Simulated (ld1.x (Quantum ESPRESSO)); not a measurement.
# Pseudopotential generation for zinc: PAW, LDA (PW92), part 2 of 2

Do these settings give a usable potential? It is generated, then checked for transferability, scattering, ghosts and hardness.

ld1.x (Quantum ESPRESSO) 7.5; LDA (PW92), scalar-relativistic. The steps go on from the part before.

## 3. Configuration tests

Contents of Zn.test.in:

```
 &input
   title='Zn', zed=30., rel=1, dft='PW', iswitch=2,
   config='[Ar] 3d10 4s2 4p0'
 /
 &test
   file_pseudo='Zn.UPF', nconf=10,
   configts(1)='3s2 3p6 3d10 4s2 4p0',
   configts(2)='3s2 3p6 3d10 4s1 4p0',
   configts(3)='3s2 3p6 3d10 4s0 4p0',
   configts(4)='3s2 3p6 3d9 4s0 4p0',
   configts(5)='3s2 3p6 3d10 4s0 4p1',
   configts(6)='3s2 3p6 3d10 4s1.5 4p0',
   configts(7)='3s2 3p6 3d8 4s0 4p0',
   configts(8)='3s2 3p6 3d10 4s1 4p1',
   configts(9)='3s2 3p6 3d10 4s1 4p0', lsdts(9)=1,
   configts(10)='3s2 3p6 3d9 4s0 4p0', lsdts(10)=1
 /
```

On the command line:

```sh
$ ld1.x < Zn.test.in > Zn.test.out
```

Zn.test.out, the pseudopotential blocks, each with the warnings that came before it:

```text
     ---------------------- Testing the pseudopotential ----------------------

     Zn
     scalar relativistic calculation

     atomic number is 30.00   valence charge is 20.00
     dft =SLA  PW   NOGX NOGC   lsd =0 sic =0 latt =0  beta=0.20 tr2=1.0E-14
     mesh =1201 r(mesh) =  99.36527 xmin = -7.00 dx = 0.01250

     n l     nl             e AE (Ry)        e PS (Ry)    De AE-PS (Ry)
     1 0     3S   1( 2.00)       -9.45391       -9.45382       -0.00009
     2 1     3P   1( 6.00)       -6.11975       -6.11967       -0.00008
     3 2     3D   1(10.00)       -0.76619       -0.76613       -0.00006
     2 0     4S   1( 2.00)       -0.45713       -0.45711       -0.00001
     3 1     4P   1( 0.00)       -0.09037       -0.09037       -0.00000

     eps = 5.3E-15  iter =  8

     Etot =   -3586.640087 Ry,   -1793.320044 Ha,  -48798.724372 eV
     Etotps =  -544.408007 Ry,    -272.204003 Ha,   -7407.048271 eV

     Ekin =     503.691656 Ry,     251.845828 Ha,    6853.074095 eV
     Encl =   -1313.184093 Ry,    -656.592046 Ha,  -17866.779779 eV
     Ehrt =     402.616912 Ry,     201.308456 Ha,    5477.882153 eV
     Ecxc =    -137.532482 Ry,     -68.766241 Ha,   -1871.224740 eV
     (Ecc =     -46.260900 Ry,     -23.130450 Ha,    -629.411613 eV)

     ---------------------- End of pseudopotential test ----------------------

     ---------------------- Testing the pseudopotential ----------------------

     Zn
     [...]
     n l     nl             e AE (Ry)        e PS (Ry)    De AE-PS (Ry)
     1 0     3S   1( 2.00)      -10.17069      -10.16698       -0.00371
     2 1     3P   1( 6.00)       -6.83736       -6.83392       -0.00344
     3 2     3D   1(10.00)       -1.47890       -1.47618       -0.00272
     2 0     4S   1( 1.00)       -1.05408       -1.05447        0.00038
     3 1     4P   1( 0.00)       -0.58749       -0.58791        0.00042

     eps = 6.6E-15  iter = 16

     Etot =   -3585.891572 Ry,   -1792.945786 Ha,  -48788.540306 eV
     Etotps =  -543.659244 Ry,    -271.829622 Ha,   -7396.860843 eV
     dEtot_ae =       0.748515 Ry
     dEtot_ps =       0.748762 Ry,   Delta E=      -0.000247 Ry

     [...]
     ---------------------- End of pseudopotential test ----------------------

     ---------------------- Testing the pseudopotential ----------------------

     Zn
     [...]
     n l     nl             e AE (Ry)        e PS (Ry)    De AE-PS (Ry)
     1 0     3S   1( 2.00)      -10.99570      -10.98663       -0.00907  !
     2 1     3P   1( 6.00)       -7.66308       -7.65454       -0.00854  !
     3 2     3D   1(10.00)       -2.29510       -2.28819       -0.00690  !
     2 0     4S   1( 0.00)       -1.70795       -1.70904        0.00109
     3 1     4P   1( 0.00)       -1.15337       -1.15666        0.00329

     eps = 6.0E-15  iter = 10

     Etot =   -3584.512505 Ry,   -1792.256252 Ha,  -48769.777135 eV
     Etotps =  -542.279350 Ry,    -271.139675 Ha,   -7378.086417 eV
     dEtot_ae =       2.127583 Ry
     dEtot_ps =       2.128657 Ry,   Delta E=      -0.001074 Ry

     [...]
     ---------------------- End of pseudopotential test ----------------------

     Warning: n=2, l=1 expected 0 nodes, found 1
     ---------------------- Testing the pseudopotential ----------------------

     Zn
     [...]
     n l     nl             e AE (Ry)        e PS (Ry)    De AE-PS (Ry)
     1 0     3S   1( 2.00)      -12.53404      -12.57417        0.04013  !
     2 1     3P   1( 6.00)       -9.18663       -9.22254        0.03590  !
     3 2     3D   1( 9.00)       -3.75365       -3.78694        0.03329  !
     2 0     4S   1( 0.00)       -2.62172       -2.61984       -0.00188
     3 1     4P   1( 0.00)       -1.95525       -1.98571        0.03046  !

     eps = 1.9E-15  iter = 13

     Etot =   -3581.506690 Ry,   -1790.753345 Ha,  -48728.880937 eV
     Etotps =  -539.264703 Ry,    -269.632351 Ha,   -7337.070061 eV
     dEtot_ae =       5.133398 Ry
     dEtot_ps =       5.143304 Ry,   Delta E=      -0.009906 Ry

     [...]
     ---------------------- End of pseudopotential test ----------------------

     ---------------------- Testing the pseudopotential ----------------------

     Zn
     [...]
     n l     nl             e AE (Ry)        e PS (Ry)    De AE-PS (Ry)
     1 0     3S   1( 2.00)      -10.30475      -10.29171       -0.01304  !
     2 1     3P   1( 6.00)       -6.97147       -6.95888       -0.01259  !
     3 2     3D   1(10.00)       -1.60866       -1.59852       -0.01015  !
     2 0     4S   1( 0.00)       -1.13663       -1.13568       -0.00095
     3 1     4P   1( 1.00)       -0.65773       -0.65780        0.00007

     eps = 3.3E-15  iter = 16

     Etot =   -3585.419453 Ry,   -1792.709726 Ha,  -48782.116793 eV
     Etotps =  -543.187514 Ry,    -271.593757 Ha,   -7390.442627 eV
     dEtot_ae =       1.220635 Ry
     dEtot_ps =       1.220492 Ry,   Delta E=       0.000142 Ry

     [...]
     ---------------------- End of pseudopotential test ----------------------

     ---------------------- Testing the pseudopotential ----------------------

     Zn
     [...]
     n l     nl             e AE (Ry)        e PS (Ry)    De AE-PS (Ry)
     1 0     3S   1( 2.00)       -9.79649       -9.79477       -0.00172
     2 1     3P   1( 6.00)       -6.46274       -6.46116       -0.00158
     3 2     3D   1(10.00)       -1.10725       -1.10601       -0.00124
     2 0     4S   1( 1.50)       -0.74510       -0.74525        0.00016
     3 1     4P   1( 0.00)       -0.32476       -0.32483        0.00006

     eps = 4.6E-15  iter = 13

     Etot =   -3586.340570 Ry,   -1793.170285 Ha,  -48794.649228 eV
     Etotps =  -544.108416 Ry,    -272.054208 Ha,   -7402.972132 eV
     dEtot_ae =       0.299518 Ry
     dEtot_ps =       0.299591 Ry,   Delta E=      -0.000073 Ry

     [...]
     ---------------------- End of pseudopotential test ----------------------

     Warning: n=3, l=2 expected 0 nodes, found 1
     ---------------------- Testing the pseudopotential ----------------------

     Zn
     [...]
     n l     nl             e AE (Ry)        e PS (Ry)    De AE-PS (Ry)
     1 0     3S   1( 2.00)      -14.27301      -14.43126        0.15825  !
     2 1     3P   1( 6.00)      -10.90717      -11.03908        0.13191  !
     3 2     3D   1( 8.00)       -5.41533       -5.55604        0.14071  !
     2 0     4S   1( 0.00)       -3.64154       -3.64789        0.00636  !
     3 1     4P   1( 0.00)       -2.87509       -3.00608        0.13099  !

     eps = 6.2E-15  iter = 13

     Etot =   -3576.938342 Ry,   -1788.469171 Ha,  -48666.725407 eV
     Etotps =  -534.615423 Ry,    -267.307711 Ha,   -7273.813382 eV
     dEtot_ae =       9.701745 Ry
     dEtot_ps =       9.792584 Ry,   Delta E=      -0.090839 Ry

     [...]
     ---------------------- End of pseudopotential test ----------------------

     ---------------------- Testing the pseudopotential ----------------------

     Zn
     [...]
     n l     nl             e AE (Ry)        e PS (Ry)    De AE-PS (Ry)
     1 0     3S   1( 2.00)       -9.61688       -9.61260       -0.00429
     2 1     3P   1( 6.00)       -6.28304       -6.27898       -0.00406
     3 2     3D   1(10.00)       -0.92595       -0.92281       -0.00314
     2 0     4S   1( 1.00)       -0.56160       -0.56163        0.00003
     3 1     4P   1( 1.00)       -0.16565       -0.16560       -0.00005

     eps = 7.1E-15  iter = 11

     Etot =   -3586.259154 Ry,   -1793.129577 Ha,  -48793.541509 eV
     Etotps =  -544.026951 Ry,    -272.013475 Ha,   -7401.863744 eV
     dEtot_ae =       0.380933 Ry
     dEtot_ps =       0.381056 Ry,   Delta E=      -0.000122 Ry

     [...]
     ---------------------- End of pseudopotential test ----------------------

     ---------------------- Testing the pseudopotential ----------------------

     Zn
     [...]
     n l     nl             e AE (Ry)        e PS (Ry)    De AE-PS (Ry)
     1 0     3S   1( 1.00)      -10.16751      -10.16377       -0.00374
     2 1     3P   1( 3.00)       -6.83497       -6.83148       -0.00349
     3 2     3D   1( 5.00)       -1.48199       -1.47924       -0.00275
     2 0     4S   1( 1.00)       -1.08654       -1.08692        0.00038
     3 1     4P   1( 0.00)       -0.61514       -0.61543        0.00029
     1 0     3S   2( 1.00)      -10.16550      -10.16151       -0.00398
     2 1     3P   2( 3.00)       -6.83144       -6.82777       -0.00367
     3 2     3D   2( 5.00)       -1.46724       -1.46435       -0.00289
     2 0     4S   2( 0.00)       -1.00705       -1.00751        0.00046
     3 1     4P   2( 0.00)       -0.54592       -0.54653        0.00061

     eps = 5.1E-15  iter = 13

     Etot =   -3585.911117 Ry,   -1792.955558 Ha,  -48788.806221 eV
     Etotps =  -543.678767 Ry,    -271.839384 Ha,   -7397.126466 eV
     dEtot_ae =       0.728971 Ry
     dEtot_ps =       0.729239 Ry,   Delta E=      -0.000269 Ry

     [...]
     ---------------------- End of pseudopotential test ----------------------

     ---------------------- Testing the pseudopotential ----------------------

     Zn
     [...]
     n l     nl             e AE (Ry)        e PS (Ry)    De AE-PS (Ry)
     1 0     3S   1( 1.00)      -12.57649      -12.61641        0.03992  !
     2 1     3P   1( 3.00)       -9.22809       -9.26350        0.03541  !
     3 2     3D   1( 5.00)       -3.79293       -3.82611        0.03319  !
     2 0     4S   1( 0.00)       -2.63273       -2.63080       -0.00193
     3 1     4P   1( 0.00)       -1.96331       -1.99618        0.03287  !
     1 0     3S   2( 1.00)      -12.48731      -12.52729        0.03998  !
     2 1     3P   2( 3.00)       -9.14103       -9.17711        0.03608  !
     3 2     3D   2( 4.00)       -3.71063       -3.74370        0.03307  !
     2 0     4S   2( 0.00)       -2.60970       -2.60789       -0.00181
     3 1     4P   2( 0.00)       -1.94644       -1.97434        0.02790  !

     eps = 2.2E-15  iter = 13

     Etot =   -3581.527261 Ry,   -1790.763630 Ha,  -48729.160821 eV
     Etotps =  -539.285304 Ry,    -269.642652 Ha,   -7337.350357 eV
     dEtot_ae =       5.112827 Ry
     dEtot_ps =       5.122702 Ry,   Delta E=      -0.009876 Ry

     [...]
     ---------------------- End of pseudopotential test ----------------------
```

The tests as a table, with energies relative to 3s2 3p6 3d10 4s2 4p0. Spin-polarised rows fill open shells by Hund's rule and count from the unpolarised reference. A star marks tests that logged a warning.

```csv
valence configuration,charge,ΔE all-electron (eV),error AE − PS (meV)
3s2 3p6 3d10 4s1 4p0,+1,10.184,-3.4
3s2 3p6 3d10 4s0 4p0,+2,28.947,-15
3s2 3p6 3d9 4s0 4p0 *,+3,69.843,-135
3s2 3p6 3d10 4s0 4p1,+1,16.608,+1.9
3s2 3p6 3d10 4s1.5 4p0,+0.5,4.075,-1.0
3s2 3p6 3d8 4s0 4p0 *,+4,131.999,-1236
3s2 3p6 3d10 4s1 4p1,0,5.183,-1.7
3s2 3p6 3d10 4s1 4p0 (spin-polarised),+1,9.918,-3.7
3s2 3p6 3d9 4s0 4p0 (spin-polarised),+3,69.564,-134
```

## 4. Does it scatter like the atom?

Taken from the files of the generation run. The phase is arctan(r·u′/u) with u = r·R, unwrapped, with energies in Ry. A pole is an energy at which the radial function vanishes at the test radius. The pseudo phase is shifted by a multiple of π to meet the all-electron one at the reference energy. Levels narrower than the energy grid can be missing from the poles. Left out: p, d, where the overlap operator is not positive , so their phases aren't trusted. The last column is the largest difference on the grid between −1 and +1 Ry.

```tsv
channel	radius (bohr)	reference (Ry)	poles AE	poles PS	window around the reference with phases within 0.05 rad (Ry)	largest difference near zero (rad)
s	1.70	-0.46	-9.37	-9.37	the whole range	0.000
```

Phases (rad) along the scan:

```csv
E (Ry),s AE,s PS
-11.00,1.358,1.358
-10.52,1.342,1.342
-10.04,1.303,1.303
-9.56,0.438,0.439
-9.08,-1.705,-1.705
-8.60,-1.751,-1.751
-8.12,-1.771,-1.771
-7.64,-1.786,-1.786
-7.16,-1.798,-1.798
-6.68,-1.811,-1.811
-6.20,-1.825,-1.825
-5.72,-1.839,-1.839
-5.24,-1.855,-1.855
-4.76,-1.873,-1.873
-4.28,-1.895,-1.895
-3.80,-1.920,-1.920
-3.32,-1.951,-1.951
-2.84,-1.990,-1.990
-2.36,-2.039,-2.039
-1.88,-2.105,-2.105
-1.40,-2.197,-2.197
-0.92,-2.331,-2.331
-0.44,-2.535,-2.535
0.04,-2.850,-2.850
0.52,-3.277,-3.277
1.00,-3.701,-3.701
1.48,-4.010,-4.010
1.96,-4.211,-4.211
2.44,-4.343,-4.343
2.92,-4.434,-4.434
3.40,-4.501,-4.500
3.88,-4.551,-4.551
4.36,-4.591,-4.590
4.84,-4.623,-4.623
```

## 5. Cutoff and ghost test in a Bessel basis

A separate test, outside the generator: the pseudo-atom's Hamiltonian at the reference potential is diagonalised in spherical Bessel functions j_l(qr) that vanish at 20 bohr, with q² up to the cutoff.

No cutoffs are read. The overlap operator is not positive in p, d (lowest eigenvalue -2.067), so the test is not defined there. The ghost test is not conclusive.

## 6. Summary of results

What follows sums up all 2 parts.

| quantity | value |
| --- | --- |
| cutoffs | not determined |
| bound ghosts | not determined |
| largest test error (AE − PS), unpolarised tests | -1236 meV, for 3s2 3p6 3d8 4s0 4p0 (one of 2 tests with a warning) |
| largest phase difference near zero energy, channels read | 0.000 rad |
| lowest eigenvalue of the overlap (Bessel basis) | -2.067 (p) |
| density cutoff estimated by the generator | 428 Ry |

The overlap operator is not positive definite in p, d, so a plane-wave run would break down once the basis is large enough. The worst unpolarised test, 3s2 3p6 3d8 4s0 4p0, is off by 1236 meV on 132.0 eV; by total energies transferability rates as poor. That test lies far up in energy; among those under 40 eV, nearer to bonding, the largest error is 15 meV. No cutoffs are read. Ghosts could not be judged. Near zero energy the phases of the channels with partial waves that could be evaluated agree within 0.001 rad. These are tests on the free atom; a crystal test is still owed.

Timing: the calculation behind this needed 2.4 s on one thread of Arm Neoverse V1. The machine was shared with other jobs, which can slow a run.
